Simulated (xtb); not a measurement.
# GFN2-xTB run of C2H2BN (SMILES B[C]C#N)

What is the electronic atomisation energy of C2H2BN at GFN2-xTB? 

The results are computed with xtb 6.7.1.

6 further runs of the same task are left out: 6 set aside as unsound or not needed.

## Step 1: The structure to begin with

C2H2BN: 6 atoms, total charge 0, spin state triplet. SMILES: `B[C]C#N`. Geometry: relaxed at GFN2-xTB.

Bond lengths: B1–C2 1.467 Å, C2–C3 1.297 Å, C3–N4 1.187 Å, B1–H5 1.172 Å, B1–H6 1.173 Å. Angles: B1–C2–C3 179.7°, C2–C3–N4 179.9°, C2–B1–H5 120.4°, C2–B1–H6 120.3°, H5–B1–H6 119.3°.

## Step 2: Energy and forces at GFN2-xTB

Contents of coord:

```
$coord
     -1.084570514706      1.885115192882     -0.355514175826  b
      0.282476261109     -0.485621819506      0.083147949484  c
      1.489104186205     -2.580912351969      0.483826579688  c
      2.589340530485     -4.501573293255      0.849035050533  n
     -1.876044507483      2.366522923130     -2.367524477976  h
     -1.400287058348      3.316469348718      1.307029074097  h
$end
```

Command:

```sh
$ xtb coord --grad --uhf 2 --gfn2 | tee xtb.out
```

The log of the run:

```text
* xtb version 6.7.1
[...]
          :  # basis functions                  18          :
[...]
          :  # electrons                        18          :
[...]
          :  Hamiltonian                  GFN2-xTB          :
[...]
          :  net charge                          0          :
          :  unpaired electrons                  2          :
[...]
   *** convergence criteria satisfied after 15 iterations ***
[...]
         ::                     SUMMARY                     ::
         :::::::::::::::::::::::::::::::::::::::::::::::::::::
         :: total energy              -9.275676875570 Eh    ::
         :: gradient norm              0.000387171179 Eh/a0 ::
         :: HOMO-LUMO gap              2.767588867802 eV    ::
         ::.................................................::
         :: SCC energy                -9.461536783251 Eh    ::
         :: -> isotropic ES            0.023637475450 Eh    ::
         :: -> anisotropic ES          0.003837245338 Eh    ::
         :: -> anisotropic XC          0.018352025683 Eh    ::
         :: -> dispersion             -0.002241737425 Eh    ::
         :: repulsion energy           0.185859907682 Eh    ::
         :: add. restraining           0.000000000000 Eh    ::
         :: total charge              -0.000000000000 e     ::
         :::::::::::::::::::::::::::::::::::::::::::::::::::::
[...]
        10        1.0000           -0.3677414             -10.0068 (HOMO)
        11                         -0.2660344              -7.2392 (LUMO)
[...]
     #   Z          covCN         q      C6AA      α(0)
     1   5 b        2.783     0.213    18.103     7.113
     2   6 c        1.888    -0.057    32.667     9.231
     3   6 c        1.891     0.120    28.159     8.570
     4   7 n        0.912    -0.204    25.434     7.293
     5   1 h        0.938    -0.036     3.764     3.033
     6   1 h        0.938    -0.036     3.764     3.033
[...]
molecular dipole:
                 x           y           z       tot (Debye)
 q only:       -0.479       0.834      -0.157
   full:       -0.631       1.102      -0.208       3.270
molecular quadrupole (traceless):
[...]
          | TOTAL ENERGY               -9.275676875570 Eh   |
          | GRADIENT NORM               0.000387171179 Eh/α |
          | HOMO-LUMO GAP               2.767588867802 eV   |
           -------------------------------------------------
[...]
```

Standard error:

```text
normal termination of xtb
```

Wall time 0.035 s (1 thread of Intel Xeon Platinum 8488C (Sapphire Rapids), shared host).

## Step 3: The B atom: a single-point energy at GFN2-xTB

Contents of .CHRG:

```
0
```

Contents of .UHF:

```
1
```

Contents of mol.coord:

```
$coord
      0.000000000000      0.000000000000      0.000000000000  b
$end
```

Run the same way, it converges to -0.95244 Eh (log not shown).

## Step 4: The C atom: the energy at GFN2-xTB

Contents of geom.xyz:

```xyz
1

C      0.00000000     0.00000000     0.00000000
```

Command:

```sh
$ xtb geom.xyz --gfn 2 --sp -u 2 > xtb.out 2> xtb.err
```

The log of the run:

```text
* xtb version 6.7.1
[...]
          :  # basis functions                   4          :
[...]
          :  # electrons                         4          :
[...]
          :  Hamiltonian                  GFN2-xTB          :
[...]
          :  net charge                          0          :
          :  unpaired electrons                  2          :
[...]
   *** convergence criteria satisfied after 45 iterations ***
[...]
         ::                     SUMMARY                     ::
         :::::::::::::::::::::::::::::::::::::::::::::::::::::
         :: total energy              -1.793296371365 Eh    ::
         :: gradient norm              0.000000000000 Eh/a0 ::
         :: HOMO-LUMO gap              0.000000000000 eV    ::
         ::.................................................::
         :: SCC energy                -1.793296371365 Eh    ::
         :: -> isotropic ES           -0.025000000000 Eh    ::
         :: -> anisotropic ES          0.000000000000 Eh    ::
         :: -> anisotropic XC          0.000000000000 Eh    ::
         :: -> dispersion              0.000000000000 Eh    ::
         :: repulsion energy           0.000000000000 Eh    ::
         :: add. restraining           0.000000000000 Eh    ::
         :: total charge               0.000000000000 e     ::
         :::::::::::::::::::::::::::::::::::::::::::::::::::::
[...]
         3        0.6667           -0.4732266             -12.8772 (HOMO)
         4        0.6667           -0.4732266             -12.8772 (LUMO)
[...]
     #   Z          covCN         q      C6AA      α(0)
     1   6 C        0.000     0.000    49.264    12.336
 Mol. C6AA /au·bohr⁶  :         49.263764
 Mol. C8AA /au·bohr⁸  :       1424.793668
 Mol. α(0) /au        :         12.336204
[...]
molecular dipole:
                 x           y           z       tot (Debye)
 q only:        0.000       0.000       0.000
   full:        0.000       0.000       0.000       0.000
molecular quadrupole (traceless):
[...]
          | TOTAL ENERGY               -1.793296371365 Eh   |
          | GRADIENT NORM               0.000000000000 Eh/α |
          | HOMO-LUMO GAP               0.000000000000 eV   |
           -------------------------------------------------
[...]
```

Standard error:

```text
normal termination of xtb
```

Run time: 0.039 s. Hardware: 1 thread of Intel Xeon Platinum 8488C (Sapphire Rapids), shared host.

## Step 5: The H atom: a single-point energy at GFN2-xTB

Contents of xtb.inp:

```
$chrg 0
$spin 1
$end
```

Contents of coord:

```
$coord angs
     0.0000000     0.0000000     0.0000000  H
$end
```

Run the same way, it converges to -0.39348 Eh (log not shown).

## Step 6: The N atom: a single-point energy at GFN2-xTB

.CHRG is that of step 3.

Contents of .UHF:

```
3
```

Contents of struc.tmol:

```
$coord
      0.000000000000      0.000000000000      0.000000000000  n
$end
```

Run the same way, it converges to -2.60582 Eh (log not shown).

## Step 7: Outcome

At GFN2-xTB:

| quantity | value |
| --- | --- |
| molecule: total energy | -9.27568 Eh |
| molecule: dipole moment | 3.27 D |
| molecule: HOMO energy (partly filled) | -10.01 eV |
| molecule: LUMO energy | -7.24 eV |
| molecule: dispersion energy | -5.89 kJ/mol |
| molecule: largest force on an atom | 0.014 eV/Å |
| molecule: mean polarisability (D4 model) | 38.3 bohr³ |
| B atom: total energy | -0.95244 Eh |
| B atom: dipole moment | 0.00 D |
| B atom: HOMO energy (partly filled) | -7.42 eV |
| B atom: LUMO energy | -7.42 eV |
| B atom: mean polarisability (D4 model) | 22.1 bohr³ |
| C atom: total energy | -1.79330 Eh |
| C atom: dipole moment | 0.00 D |
| C atom: HOMO energy (partly filled) | -12.88 eV |
| C atom: LUMO energy | -12.88 eV |
| C atom: mean polarisability (D4 model) | 12.3 bohr³ |
| H atom: total energy | -0.39348 Eh |
| H atom: dipole moment | 0.00 D |
| H atom: HOMO energy (partly filled) | -10.71 eV |
| H atom: mean polarisability (D4 model) | 5.0 bohr³ |
| N atom: total energy | -2.60582 Eh |
| N atom: dipole moment | 0.00 D |
| N atom: HOMO energy (partly filled) | -12.67 eV |
| N atom: mean polarisability (D4 model) | 7.5 bohr³ |
| electronic atomisation energy | 36.568 eV |

What this shows: The method runs without spin polarisation, so open shells lack the exchange term that lowers high spin: such energies come out too high. Taking the molecule apart into free atoms costs 36.57 eV (3528 kJ/mol), before zero-point energy and without spin-orbit coupling. Tight-binding and semi-empirical models aren't fitted to free atoms, so this value can be far from the true one. Mulliken charges (molecule) run from -0.20 on N4 to +0.21 on B1.
